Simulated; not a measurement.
# C8H24O4Si4: relaxing the atoms, part 2 of 2

Aim: for C8H24O4Si4, 2 runs in a chain (relaxing the atoms).

DFT B3LYP+D3(BJ), Gaussian basis def2-SVP, and further levels as typed in the inputs.

## (3) Relaxing the atoms: Hartree-Fock, Gaussian basis def2-TZVP

It takes the final geometry of step 2.

The input, input.yaml:

```yaml
relax:
  f_tol: 0.001
  max_steps: 200
crystal:
  periodic: [false, false, false]
  atoms:
    - { symbol: C, position_ang: [3.57397882, 0.8491153, -0.93917392] }
    - { symbol: Si, position_ang: [1.78497348, 0.34574087, -1.09319566] }
    - { symbol: C, position_ang: [1.25704266, -0.02869037, -2.84531431] }
    - { symbol: O, position_ang: [1.55285678, -0.99682079, -0.12952352] }
    - { symbol: Si, position_ang: [0.32350274, -2.09143431, 0.1483243] }
    - { symbol: C, position_ang: [0.64440552, -3.64130515, -0.83786554] }
    - { symbol: C, position_ang: [0.22181661, -2.37984894, 1.99096002] }
    - { symbol: O, position_ang: [-1.10473852, -1.42773816, -0.40362525] }
    - { symbol: Si, position_ang: [-2.11362575, -0.17643274, 0.04700854] }
    - { symbol: C, position_ang: [-2.62309963, 0.73243378, -1.50322611] }
    - { symbol: C, position_ang: [-3.54820806, -0.86239378, 1.02121573] }
    - { symbol: O, position_ang: [-1.26263675, 0.84730716, 1.05338238] }
    - { symbol: Si, position_ang: [0.00514655, 1.92212324, 0.89786586] }
    - { symbol: C, position_ang: [1.14423737, 1.67610251, 2.35758344] }
    - { symbol: C, position_ang: [-0.67017929, 3.6545806, 0.75582666] }
    - { symbol: O, position_ang: [0.81451555, 1.57724885, -0.52023056] }
    - { symbol: H, position_ang: [3.82674202, 1.03674238, 0.11655479] }
    - { symbol: H, position_ang: [3.7745133, 1.77041717, -1.50908384] }
    - { symbol: H, position_ang: [4.24260818, 0.05778639, -1.31408942] }
    - { symbol: H, position_ang: [1.32815811, 0.86507319, -3.48536697] }
    - { symbol: H, position_ang: [1.88288888, -0.82037746, -3.28795341] }
    - { symbol: H, position_ang: [0.21139808, -0.37471393, -2.85122537] }
    - { symbol: H, position_ang: [0.67387732, -3.40798616, -1.9141322] }
    - { symbol: H, position_ang: [-0.14863632, -4.38807223, -0.67278416] }
    - { symbol: H, position_ang: [1.60930727, -4.09356359, -0.55815952] }
    - { symbol: H, position_ang: [1.1797484, -2.74615824, 2.39310711] }
    - { symbol: H, position_ang: [-0.55924667, -3.1180051, 2.23477746] }
    - { symbol: H, position_ang: [-0.02759171, -1.43575388, 2.50048906] }
    - { symbol: H, position_ang: [-3.31480427, 1.55804879, -1.27023285] }
    - { symbol: H, position_ang: [-1.73294693, 1.15856149, -1.99228968] }
    - { symbol: H, position_ang: [-3.12001658, 0.05802857, -2.21862059] }
    - { symbol: H, position_ang: [-3.18391999, -1.36790445, 1.92973618] }
    - { symbol: H, position_ang: [-4.1151484, -1.59493595, 0.42475185] }
    - { symbol: H, position_ang: [-4.23739552, -0.06047408, 1.33068905] }
    - { symbol: H, position_ang: [0.6121071, 1.82305342, 3.31088345] }
    - { symbol: H, position_ang: [1.99115896, 2.38033076, 2.32341186] }
    - { symbol: H, position_ang: [1.54913761, 0.65190341, 2.3430291] }
    - { symbol: H, position_ang: [-1.26867507, 3.91807939, 1.64249443] }
    - { symbol: H, position_ang: [-1.31670249, 3.73914519, -0.1321558] }
    - { symbol: H, position_ang: [0.14342065, 4.39075684, 0.65618741] }
basis:
  gaussian: { orbitals: def2-TZVP }
hamiltonian:
  xc: hf
```

Started as:

```sh
dft run input.yaml --threads 8 --pin off --max-ram 20480MiB --backend cpu --events-out ev --progress --plain --runs-dir out
```

The log of the run:

```text
Warning: RAYON_NUM_THREADS=8 ignored (pool sized by the plan → 8); use --threads N
The last accepted step is kept in <dir> (removed where the run ends without a failure and the disk answers)
Engine: dft, aarch64-unknown-linux-gnu
Functional definition: HF
  exchange = exact_x
  correlation = 0
4880 factors; their error is unknown
mean field evaluation 1: about -48228.8155 eV, gradient 8.5e1 eV
mean field evaluation 2: about -48241.0186 eV, gradient 4.2e1 eV
mean field evaluation 4: about -48244.2287 eV, gradient 2.5e0 eV
mean field evaluation 8: about -48245.0022 eV, gradient 1.2e-1 eV
mean field evaluation 16: about -48245.0022 eV, gradient 2.2e-5 eV
mean field -48245.00223371 eV, -1772.9711304518 hartree, gradient 2.2e-5 eV, S^2 0.000000; 0 other end points of the search recorded, 0 dependent functions left out
the calculation of the forces begins
reference -48245.00223371 eV, -1772.9711304518 hartree; 80, 80 occupied and 584, 584 virtual orbitals, 4880 factors
relax step   1: F+E_penalty+E_count = -48245.00223371 eV  Δ(F+E_penalty+E_count) = +0.000e0 eV  max|allowed force component| = 1.346e0 eV/Å  Δτ_max = 0.0000 Å  (34 SCF iters, accepted)
these checks for a lower state are left out or cut short: starts, cluster_reference, orbital_swaps, neighbouring_geometries, increment
4880 factors; their error is unknown
mean field -48245.29305868 eV, -1772.9818180724 hartree, gradient 1.3e-5 eV, S^2 0.000000; 0 other end points of the search recorded, 0 dependent functions left out
the calculation of the forces begins
reference -48245.29305868 eV, -1772.9818180724 hartree; 80, 80 occupied and 584, 584 virtual orbitals, 4880 factors
relax step   2: F+E_penalty+E_count = -48245.29305868 eV  Δ(F+E_penalty+E_count) = -2.908e-1 eV  max|allowed force component| = 7.159e-1 eV/Å  Δτ_max = 0.0742 Å  (30 SCF iters, accepted)
these checks for a lower state are left out or cut short: starts, cluster_reference, orbital_swaps, neighbouring_geometries, increment
4880 factors; their error is unknown
mean field -48245.40641191 eV, -1772.9859837267 hartree, gradient 1.4e-5 eV, S^2 0.000000; 0 other end points of the search recorded, 0 dependent functions left out
the calculation of the forces begins
reference -48245.40641191 eV, -1772.9859837267 hartree; 80, 80 occupied and 584, 584 virtual orbitals, 4880 factors
relax step   3: F+E_penalty+E_count = -48245.40641191 eV  Δ(F+E_penalty+E_count) = -1.134e-1 eV  max|allowed force component| = 1.718e-1 eV/Å  Δτ_max = 0.0816 Å  (29 SCF iters, accepted)
[... from here on, the SCF cycles and remarks between the steps are left out ...]
relax step   4: F+E_penalty+E_count = -48245.43940571 eV  Δ(F+E_penalty+E_count) = -3.299e-2 eV  max|allowed force component| = 1.994e-1 eV/Å  Δτ_max = 0.0986 Å  (29 SCF iters, accepted)
relax step   5: F+E_penalty+E_count = -48245.49233648 eV  Δ(F+E_penalty+E_count) = -5.293e-2 eV  max|allowed force component| = 1.324e-1 eV/Å  Δτ_max = 0.1968 Å  (35 SCF iters, accepted)
relax step   6: F+E_penalty+E_count = -48245.51502301 eV  Δ(F+E_penalty+E_count) = -2.269e-2 eV  max|allowed force component| = 1.469e-1 eV/Å  Δτ_max = 0.1960 Å  (35 SCF iters, accepted)
relax step   7: F+E_penalty+E_count = -48245.52897332 eV  Δ(F+E_penalty+E_count) = -1.395e-2 eV  max|allowed force component| = 1.195e-1 eV/Å  Δτ_max = 0.0896 Å  (29 SCF iters, accepted)
relax step   8: F+E_penalty+E_count = -48245.54240307 eV  Δ(F+E_penalty+E_count) = -1.343e-2 eV  max|allowed force component| = 2.289e-1 eV/Å  Δτ_max = 0.0833 Å  (29 SCF iters, accepted)
relax step   9: F+E_penalty+E_count = -48245.55263924 eV  Δ(F+E_penalty+E_count) = -1.024e-2 eV  max|allowed force component| = 8.524e-2 eV/Å  Δτ_max = 0.1275 Å  (37 SCF iters, accepted)
relax step  10: F+E_penalty+E_count = -48245.55992197 eV  Δ(F+E_penalty+E_count) = -7.283e-3 eV  max|allowed force component| = 7.287e-2 eV/Å  Δτ_max = 0.1383 Å  (36 SCF iters, accepted)
relax step  11: F+E_penalty+E_count = -48245.56363905 eV  Δ(F+E_penalty+E_count) = -3.717e-3 eV  max|allowed force component| = 7.882e-2 eV/Å  Δτ_max = 0.0861 Å  (29 SCF iters, accepted)
relax step  12: F+E_penalty+E_count = -48245.56732746 eV  Δ(F+E_penalty+E_count) = -3.688e-3 eV  max|allowed force component| = 8.814e-2 eV/Å  Δτ_max = 0.0931 Å  (29 SCF iters, accepted)
relax step  13: F+E_penalty+E_count = -48245.57014992 eV  Δ(F+E_penalty+E_count) = -2.822e-3 eV  max|allowed force component| = 4.756e-2 eV/Å  Δτ_max = 0.1073 Å  (30 SCF iters, accepted)
relax step  14: F+E_penalty+E_count = -48245.57186743 eV  Δ(F+E_penalty+E_count) = -1.718e-3 eV  max|allowed force component| = 4.312e-2 eV/Å  Δτ_max = 0.1125 Å  (37 SCF iters, accepted)
relax step  15: F+E_penalty+E_count = -48245.57243738 eV  Δ(F+E_penalty+E_count) = -5.700e-4 eV  max|allowed force component| = 4.524e-2 eV/Å  Δτ_max = 0.0279 Å  (30 SCF iters, accepted)
relax step  16: F+E_penalty+E_count = -48245.57328361 eV  Δ(F+E_penalty+E_count) = -8.462e-4 eV  max|allowed force component| = 4.487e-2 eV/Å  Δτ_max = 0.0246 Å  (30 SCF iters, accepted)
relax step  17: F+E_penalty+E_count = -48245.57439925 eV  Δ(F+E_penalty+E_count) = -1.116e-3 eV  max|allowed force component| = 4.662e-2 eV/Å  Δτ_max = 0.0661 Å  (29 SCF iters, accepted)
relax step  18: F+E_penalty+E_count = -48245.57531498 eV  Δ(F+E_penalty+E_count) = -9.157e-4 eV  max|allowed force component| = 5.657e-2 eV/Å  Δτ_max = 0.0968 Å  (29 SCF iters, accepted)
relax step  19: F+E_penalty+E_count = -48245.57575416 eV  Δ(F+E_penalty+E_count) = -4.392e-4 eV  max|allowed force component| = 5.647e-2 eV/Å  Δτ_max = 0.0426 Å  (30 SCF iters, accepted)
relax step  20: F+E_penalty+E_count = -48245.57661194 eV  Δ(F+E_penalty+E_count) = -8.578e-4 eV  max|allowed force component| = 4.438e-2 eV/Å  Δτ_max = 0.0627 Å  (30 SCF iters, accepted)
relax step  21: F+E_penalty+E_count = -48245.57740583 eV  Δ(F+E_penalty+E_count) = -7.939e-4 eV  max|allowed force component| = 3.386e-2 eV/Å  Δτ_max = 0.0727 Å  (28 SCF iters, accepted)
relax step  22: F+E_penalty+E_count = -48245.57789026 eV  Δ(F+E_penalty+E_count) = -4.844e-4 eV  max|allowed force component| = 2.786e-2 eV/Å  Δτ_max = 0.0553 Å  (30 SCF iters, accepted)
relax step  23: F+E_penalty+E_count = -48245.57827931 eV  Δ(F+E_penalty+E_count) = -3.891e-4 eV  max|allowed force component| = 2.190e-2 eV/Å  Δτ_max = 0.0453 Å  (30 SCF iters, accepted)
relax step  24: F+E_penalty+E_count = -48245.57871495 eV  Δ(F+E_penalty+E_count) = -4.356e-4 eV  max|allowed force component| = 3.083e-2 eV/Å  Δτ_max = 0.0555 Å  (30 SCF iters, accepted)
relax step  25: F+E_penalty+E_count = -48245.57909496 eV  Δ(F+E_penalty+E_count) = -3.800e-4 eV  max|allowed force component| = 3.509e-2 eV/Å  Δτ_max = 0.0565 Å  (29 SCF iters, accepted)
relax step  26: F+E_penalty+E_count = -48245.57938382 eV  Δ(F+E_penalty+E_count) = -2.889e-4 eV  max|allowed force component| = 3.370e-2 eV/Å  Δτ_max = 0.0535 Å  (30 SCF iters, accepted)
relax step  27: F+E_penalty+E_count = -48245.57960212 eV  Δ(F+E_penalty+E_count) = -2.183e-4 eV  max|allowed force component| = 2.683e-2 eV/Å  Δτ_max = 0.0394 Å  (29 SCF iters, accepted)
relax step  28: F+E_penalty+E_count = -48245.57983110 eV  Δ(F+E_penalty+E_count) = -2.290e-4 eV  max|allowed force component| = 1.584e-2 eV/Å  Δτ_max = 0.0415 Å  (29 SCF iters, accepted)
relax step  29: F+E_penalty+E_count = -48245.58000257 eV  Δ(F+E_penalty+E_count) = -1.715e-4 eV  max|allowed force component| = 1.207e-2 eV/Å  Δτ_max = 0.0401 Å  (29 SCF iters, accepted)
relax step  30: F+E_penalty+E_count = -48245.58010744 eV  Δ(F+E_penalty+E_count) = -1.049e-4 eV  max|allowed force component| = 9.719e-3 eV/Å  Δτ_max = 0.0372 Å  (29 SCF iters, accepted)
relax step  31: F+E_penalty+E_count = -48245.58017028 eV  Δ(F+E_penalty+E_count) = -6.284e-5 eV  max|allowed force component| = 1.048e-2 eV/Å  Δτ_max = 0.0331 Å  (29 SCF iters, accepted)
relax step  32: F+E_penalty+E_count = -48245.58020648 eV  Δ(F+E_penalty+E_count) = -3.620e-5 eV  max|allowed force component| = 5.853e-3 eV/Å  Δτ_max = 0.0246 Å  (29 SCF iters, accepted)
relax step  33: F+E_penalty+E_count = -48245.58022880 eV  Δ(F+E_penalty+E_count) = -2.232e-5 eV  max|allowed force component| = 4.944e-3 eV/Å  Δτ_max = 0.0169 Å  (30 SCF iters, accepted)
relax step  34: F+E_penalty+E_count = -48245.58024246 eV  Δ(F+E_penalty+E_count) = -1.366e-5 eV  max|allowed force component| = 6.465e-3 eV/Å  Δτ_max = 0.0122 Å  (31 SCF iters, accepted)
relax step  35: F+E_penalty+E_count = -48245.58024988 eV  Δ(F+E_penalty+E_count) = -7.418e-6 eV  max|allowed force component| = 4.738e-3 eV/Å  Δτ_max = 0.0091 Å  (30 SCF iters, accepted)
relax step  36: F+E_penalty+E_count = -48245.58025289 eV  Δ(F+E_penalty+E_count) = -3.009e-6 eV  max|allowed force component| = 2.113e-3 eV/Å  Δτ_max = 0.0060 Å  (30 SCF iters, accepted)
relax step  37: F+E_penalty+E_count = -48245.58025378 eV  Δ(F+E_penalty+E_count) = -8.908e-7 eV  max|allowed force component| = 6.128e-4 eV/Å  Δτ_max = 0.0032 Å  (30 SCF iters, accepted)
these checks for a lower state are left out or cut short: starts, cluster_reference, orbital_swaps, neighbouring_geometries, increment
4880 factors; their error is unknown
mean field -48245.58025401 eV, -1772.9923723059 hartree, gradient 1.0e-5 eV, S^2 0.000000; 0 other end points of the search recorded, 0 dependent functions left out
the calculation of the forces begins
reference -48245.58025401 eV, -1772.9923723059 hartree; 80, 80 occupied and 584, 584 virtual orbitals, 4880 factors
relax step  38: F+E_penalty+E_count = -48245.58025401 eV  Δ(F+E_penalty+E_count) = -2.297e-7 eV  max|allowed force component| = 3.864e-4 eV/Å  Δτ_max = 0.0014 Å  (30 SCF iters, accepted)
4880 factors; their error is unknown
mean field evaluation 288: about -48230.0353 eV, gradient 8.6e1 eV
mean field -48245.58025401 eV, -1772.9923723059 hartree, gradient 1.0e-5 eV, S^2 0.000000; 1 other end points of the search recorded, 0 dependent functions left out
the calculation of the forces begins
reference -48245.58025401 eV, -1772.9923723059 hartree; 80, 80 occupied and 584, 584 virtual orbitals, 4880 factors
Total energy: -48245.58025401 eV, -1772.9923723059 hartree
Atom 0 at     3.604660     0.125467     0.523211 Å, force     0.000249    -0.000078     0.000034 eV/Å
Atom 1 at     2.146510     0.240266    -0.635680 Å, force     0.000040     0.000364    -0.000026 eV/Å
Atom 2 at     2.691209     0.579337    -2.388040 Å, force     0.000132    -0.000021    -0.000068 eV/Å
Atom 3 at     1.334598    -1.155375    -0.597680 Å, force    -0.000386    -0.000218    -0.000025 eV/Å
Atom 4 at     0.129613    -2.212180    -0.398466 Å, force     0.000366    -0.000109    -0.000060 eV/Å
Atom 5 at    -0.258544    -3.008464    -2.040927 Å, force    -0.000112    -0.000174    -0.000145 eV/Å
Atom 6 at     0.638835    -3.480182     0.872476 Å, force    -0.000018    -0.000123     0.000035 eV/Å
Atom 7 at    -1.182946    -1.434138     0.130967 Å, force    -0.000159     0.000331     0.000215 eV/Å
Atom 8 at    -2.146652    -0.240192     0.635223 Å, force    -0.000143    -0.000339    -0.000082 eV/Å
Atom 9 at    -3.605187    -0.108489    -0.521392 Å, force    -0.000121     0.000037    -0.000011 eV/Å
Atom 10 at    -2.691307    -0.595999     2.384269 Å, force    -0.000137     0.000042     0.000208 eV/Å
Atom 11 at    -1.329820     1.152916     0.612886 Å, force     0.000290     0.000206    -0.000169 eV/Å
Atom 12 at    -0.129468     2.212107     0.398925 Å, force    -0.000306     0.000047     0.000176 eV/Å
Atom 13 at     0.275139     3.009331     2.036960 Å, force     0.000039     0.000135     0.000038 eV/Å
Atom 14 at    -0.654813     3.478990    -0.866551 Å, force     0.000033     0.000238    -0.000103 eV/Å
Atom 15 at     1.178171     1.436599    -0.146171 Å, force     0.000219    -0.000350    -0.000014 eV/Å
Atom 16 at     3.277184    -0.072191     1.539728 Å, force    -0.000071     0.000000     0.000058 eV/Å
Atom 17 at     4.172229     1.051336     0.531242 Å, force     0.000020     0.000041    -0.000015 eV/Å
Atom 18 at     4.276272    -0.675686     0.229058 Å, force    -0.000020     0.000014    -0.000000 eV/Å
Atom 19 at     3.235895     1.516552    -2.454196 Å, force     0.000002     0.000055     0.000001 eV/Å
Atom 20 at     3.339197    -0.210515    -2.756386 Å, force     0.000041     0.000004     0.000011 eV/Å
Atom 21 at     1.835734     0.644758    -3.053996 Å, force    -0.000094    -0.000033    -0.000045 eV/Å
Atom 22 at    -0.553884    -2.262570    -2.773068 Å, force    -0.000007     0.000084    -0.000043 eV/Å
Atom 23 at    -1.071785    -3.722139    -1.947433 Å, force     0.000018     0.000023     0.000014 eV/Å
Atom 24 at     0.605457    -3.535975    -2.434203 Å, force     0.000041    -0.000020     0.000006 eV/Å
Atom 25 at     1.525452    -4.020062     0.553304 Å, force     0.000051     0.000005    -0.000015 eV/Å
Atom 26 at    -0.151769    -4.205563     1.040406 Å, force    -0.000003    -0.000024    -0.000033 eV/Å
Atom 27 at     0.862888    -3.006836     1.823978 Å, force    -0.000012     0.000054     0.000104 eV/Å
Atom 28 at    -4.273819     0.691998    -0.218761 Å, force    -0.000018    -0.000011     0.000035 eV/Å
Atom 29 at    -3.277687     0.098084    -1.536126 Å, force     0.000038     0.000056    -0.000099 eV/Å
Atom 30 at    -4.175969    -1.032260    -0.538306 Å, force     0.000005    -0.000052    -0.000008 eV/Å
Atom 31 at    -1.835664    -0.670436     3.049061 Å, force     0.000088    -0.000015     0.000033 eV/Å
Atom 32 at    -3.238496    -1.532368     2.441115 Å, force    -0.000023    -0.000032    -0.000023 eV/Å
Atom 33 at    -3.336957     0.191780     2.761067 Å, force     0.000020    -0.000010    -0.000024 eV/Å
Atom 34 at    -0.585382     3.535768     2.439202 Å, force    -0.000050    -0.000001     0.000021 eV/Å
Atom 35 at     1.086387     3.724078     1.934745 Å, force    -0.000011     0.000038    -0.000014 eV/Å
Atom 36 at     0.579059     2.263991     2.766147 Å, force     0.000059    -0.000084     0.000041 eV/Å
Atom 37 at    -1.539195     4.017000    -0.538151 Å, force    -0.000030     0.000019     0.000030 eV/Å
Atom 38 at    -0.887642     3.005189    -1.815718 Å, force    -0.000020    -0.000077    -0.000047 eV/Å
Atom 39 at     0.132466     4.206040    -1.042688 Å, force    -0.000010    -0.000021     0.000009 eV/Å
Dipole moment:     0.000004     0.000003    -0.000001 e Å
```

It took 24 min on 8 threads of Arm Neoverse V2, shared host; peak memory 4.3 GiB.

Relaxation path:

| step | energy from step 1 (eV) | largest force component (eV/Å) |
| --- | --- | --- |
| 1 | 0.0000 | 1.3462 |
| 2 | -0.2908 | 0.7159 |
| 3 | -0.4042 | 0.1718 |
| 4 | -0.4372 | 0.1994 |
| 5 | -0.4901 | 0.1324 |
| 6 | -0.5128 | 0.1469 |
| 7 | -0.5267 | 0.1195 |
| 8 | -0.5402 | 0.2289 |
| 9 | -0.5504 | 0.0852 |
| 10 | -0.5577 | 0.0729 |
| 11 | -0.5614 | 0.0788 |
| 12 | -0.5651 | 0.0881 |
| 13 | -0.5679 | 0.0476 |
| 14 | -0.5696 | 0.0431 |
| 15 | -0.5702 | 0.0452 |
| 16 | -0.5710 | 0.0449 |
| 17 | -0.5722 | 0.0466 |
| 18 | -0.5731 | 0.0566 |
| 19 | -0.5735 | 0.0565 |
| 20 | -0.5744 | 0.0444 |
| 21 | -0.5752 | 0.0339 |
| 22 | -0.5757 | 0.0279 |
| 23 | -0.5760 | 0.0219 |
| 24 | -0.5765 | 0.0308 |
| 25 | -0.5769 | 0.0351 |
| 26 | -0.5771 | 0.0337 |
| 27 | -0.5774 | 0.0268 |
| 28 | -0.5776 | 0.0158 |
| 29 | -0.5778 | 0.0121 |
| 30 | -0.5779 | 0.0097 |
| 31 | -0.5779 | 0.0105 |
| 32 | -0.5780 | 0.0059 |
| 33 | -0.5780 | 0.0049 |
| 34 | -0.5780 | 0.0065 |
| 35 | -0.5780 | 0.0047 |
| 36 | -0.5780 | 0.0021 |
| 37 | -0.5780 | 0.0006 |
| 38 | -0.5780 | 0.0004 |

Step 1 is the start.

Before: Bond lengths (14 of 40 bonds, heavy atoms first): C1–Si2 1.865 Å, Si2–C3 1.868 Å, Si2–O4 1.669 Å, O4–Si5 1.669 Å, Si5–C6 1.865 Å, Si5–C7 1.868 Å, Si5–O8 1.669 Å, O8–Si9 1.669 Å, Si9–C10 1.868 Å, Si9–C11 1.865 Å, Si9–O12 1.669 Å, O12–Si13 1.669 Å, Si13–C14 1.868 Å, Si13–C15 1.865 Å. Angles (14 of 76 angles, heavy atoms first): C1–Si2–C3 113.7°, C1–Si2–O4 107.6°, C1–Si2–O16 109.3°, C3–Si2–O4 109.9°, C3–Si2–O16 107.8°, O4–Si2–O16 108.3°, Si2–O4–Si5 136.6°, O4–Si5–C6 109.3°, O4–Si5–C7 107.8°, O4–Si5–O8 108.3°, C6–Si5–C7 113.7°, C6–Si5–O8 107.6°, C7–Si5–O8 109.9°, Si5–O8–Si9 136.6°.

After: Bond lengths (14 of 40 bonds, heavy atoms first): C1–Si2 1.866 Å, Si2–C3 1.866 Å, Si2–O4 1.615 Å, O4–Si5 1.615 Å, Si5–C6 1.866 Å, Si5–C7 1.866 Å, Si5–O8 1.615 Å, O8–Si9 1.615 Å, Si9–C10 1.866 Å, Si9–C11 1.866 Å, Si9–O12 1.615 Å, O12–Si13 1.615 Å, Si13–C14 1.866 Å, Si13–C15 1.866 Å. Angles (14 of 76 angles, heavy atoms first): C1–Si2–C3 111.5°, C1–Si2–O4 109.0°, C1–Si2–O16 109.0°, C3–Si2–O4 109.0°, C3–Si2–O16 109.0°, O4–Si2–O16 109.4°, Si2–O4–Si5 160.6°, O4–Si5–C6 109.0°, O4–Si5–C7 109.0°, O4–Si5–O8 109.4°, C6–Si5–C7 111.5°, C6–Si5–O8 109.0°, C7–Si5–O8 109.0°, Si5–O8–Si9 160.6°.

## (4) The runs side by side

This closing draws on all 2 parts.

```
step                                   level  energy (eV)  charge  2S+1 typed  ⟨S²⟩  dipole (D)     time
   2   B3LYP+D3(BJ), Gaussian basis def2-SVP   -48382.320       0           1  0.00        0.00  5.2 min
   3  Hartree-Fock, Gaussian basis def2-TZVP   -48245.580       0           1  0.00        0.00   24 min
```

Totals of different systems or levels have different zeros; only balanced differences at one level mean anything.

The rows set the runs side by side; convergence of the settings was not tested in this session.
